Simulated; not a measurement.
# CH4FO2Si: vertical energies of changing the electron count, by script

The task is vertical energies of changing the electron count, for CH4FO2Si.

Program: the Python package of the program. Level of theory: r2SCAN+D3(BJ)/def2-SVPD. These are calculated values, not measurements.

## Step 1: The system

Bond lengths: C1–O2 1.356 Å, O2–Si3 1.638 Å, Si3–O4 1.730 Å, Si3–F5 1.590 Å, C1–H6 1.093 Å, C1–H7 1.105 Å, C1–H8 1.158 Å, O4–H9 0.940 Å. Angles: C1–O2–Si3 118.1°, O2–C1–H6 112.2°, O2–C1–H7 114.1°, O2–C1–H8 110.7°, H6–C1–H7 107.8°, H6–C1–H8 105.0°, H7–C1–H8 106.5°, O2–Si3–O4 110.2°, O2–Si3–F5 108.8°, O4–Si3–F5 105.1°, Si3–O4–H9 107.1°.

The script holds or builds the structure itself.

## Step 2: The code

ip_ch4fo2si.py

```python
'''Removing and adding an electron on CH4FO2Si at fixed geometry.'''

import dft as az


def energy_of(molecule, charge=0, unpaired=0):
    calc = molecule.calculation().basis(gaussian='def2-SVPD').functional('r2scan', dispersion='d3bj')
    if charge:
        calc = calc.charge(charge)
    if unpaired:
        calc = calc.spin('collinear', total=unpaired)
    return calc.run(threads=1).report['free_energy_ev']

system = (
    az.Crystal.molecule()
    .atom('C', (-1.3811, -0.2035, 0.2961))
    .atom('O', (-0.1573, -0.75, 0.0887))
    .atom('Si', (1.1604, 0.152, 0.4516))
    .atom('O', (2.5346, -0.4155, -0.4336))
    .atom('F', (0.9216, 1.6383, -0.0604))
    .atom('H', (-2.1898, -0.8835, 0.0151))
    .atom('H', (-1.5591, 0.1216, 1.3369))
    .atom('H', (-1.5295, 0.731, -0.3711))
    .atom('H', (2.2887, -0.4367, -1.3405))
)

# delta-SCF style differences, no relaxation
parent = energy_of(system, 0, 1)
cation = energy_of(system, 1, 0)
print(f'E(N)   = {parent:.5f} eV')
print(f'E(N-1) = {cation:.5f} eV  (0 unpaired)')
print(f'vertical ionisation energy {cation - parent:.3f} eV')
other = energy_of(system, 1, 2)
print(f'to the state with 2 unpaired electrons: {other - parent:.3f} eV')
anion = energy_of(system, -1, 0)
print(f'E(N+1) = {anion:.5f} eV  (0 unpaired)')
print(f'vertical electron affinity {parent - anion:.3f} eV' + ('' if anion < parent else ' (unbound in this basis)'))
print(f'fundamental gap IP - EA = {cation + anion - 2 * parent:.3f} eV')
```

## Step 3: The calls as engine input

The package turns the script's settings into the engine's input (first run):

```yaml
crystal:
  periodic: [false, false, false]
  atoms:
    - { symbol: C, position_ang: [-1.3811, -0.2035, 0.2961] }
    - { symbol: O, position_ang: [-0.1573, -0.75, 0.0887] }
    - { symbol: Si, position_ang: [1.1604, 0.152, 0.4516] }
    - { symbol: O, position_ang: [2.5346, -0.4155, -0.4336] }
    - { symbol: F, position_ang: [0.9216, 1.6383, -0.0604] }
    - { symbol: H, position_ang: [-2.1898, -0.8835, 0.0151] }
    - { symbol: H, position_ang: [-1.5591, 0.1216, 1.3369] }
    - { symbol: H, position_ang: [-1.5295, 0.731, -0.3711] }
    - { symbol: H, position_ang: [2.2887, -0.4367, -1.3405] }
basis:
  gaussian:
    orbitals: def2-SVPD
hamiltonian:
  xc: r2scan
  dispersion: d3bj
magnetization:
  spin_polarized: true
  initial_magnetization: 1.0
```

## Step 4: Launch

Started as:

```
$ python ip_ch4fo2si.py
```

Output:

```text
DeckWarning: the engine holds no damping parameters fitted to this dispersion correction and functional, so the run takes those fitted to r2scan beside the three-body term, which d3bj leaves out (hamiltonian.dispersion, under Limitations)
E(N)   = -15780.33380 eV
E(N-1) = -15770.98139 eV  (0 unpaired)
vertical ionisation energy 9.352 eV
to the state with 2 unpaired electrons: 11.008 eV
E(N+1) = -15781.28005 eV  (0 unpaired)
vertical electron affinity 0.946 eV
fundamental gap IP - EA = 8.406 eV
```

(Warnings from the package without file and line.)

Wall time 34 s (1 thread of AMD EPYC 9R45 (Zen 5), shared host); peak memory 0.49 GiB.

## Step 5: Inputs of later runs

The engine's inputs for the other runs:

Run 2, against run 1:

```diff
@@ -19,3 +19 @@
-magnetization:
-  spin_polarized: true
-  initial_magnetization: 1.0
+total_charge: 1.0
```

Run 3, against run 1:

```diff
@@ -21 +21,2 @@
-  initial_magnetization: 1.0
+  initial_magnetization: 2.0
+total_charge: 1.0
```

Run 4, against run 1:

```diff
@@ -19,3 +19 @@
-magnetization:
-  spin_polarized: true
-  initial_magnetization: 1.0
+total_charge: -1.0
```

## Step 6: Run by run

From the records of these 4 runs:

```tsv
run	system	unpaired or total moment	energy (eV)	<S²>	SCF cycles	CPU time (s)
1	CH4FO2Si	1	-15780.3338	0.75	18	6.4
2	CH4FO2Si, charge +1	not set	-15770.9814	0.00	21	3.5
3	CH4FO2Si, charge +1	2	-15769.3254	2.01	43	19
4	CH4FO2Si, charge -1	not set	-15781.2801	0.00	18	3.9
```

Totals carry meaning only in balanced differences at one level of theory.

## Step 7: Summary of results

```
                  quantity     value
vertical ionisation energy  9.352 eV
vertical electron affinity  0.946 eV
             runs compared         4
```

In words: The ionisation energy is a difference of two total energies at the neutral geometry. The anion lies below the neutral molecule at this geometry. The dearest, run 3, took some 5.5 times as long as run 2. What to keep in mind:
- The geometry is a force-field or estimated start, not a minimum of this method, and the basis set is short of its limit. All parts are taken at fixed geometry, without zero-point energy. At an unrelaxed start these energies can be a whole eV from those at the minimum, and a small affinity can change sign.
- The species is open-shell (spin multiplicity 2).
- A dispersion term here runs with damping parameters fitted for another variant or functional.
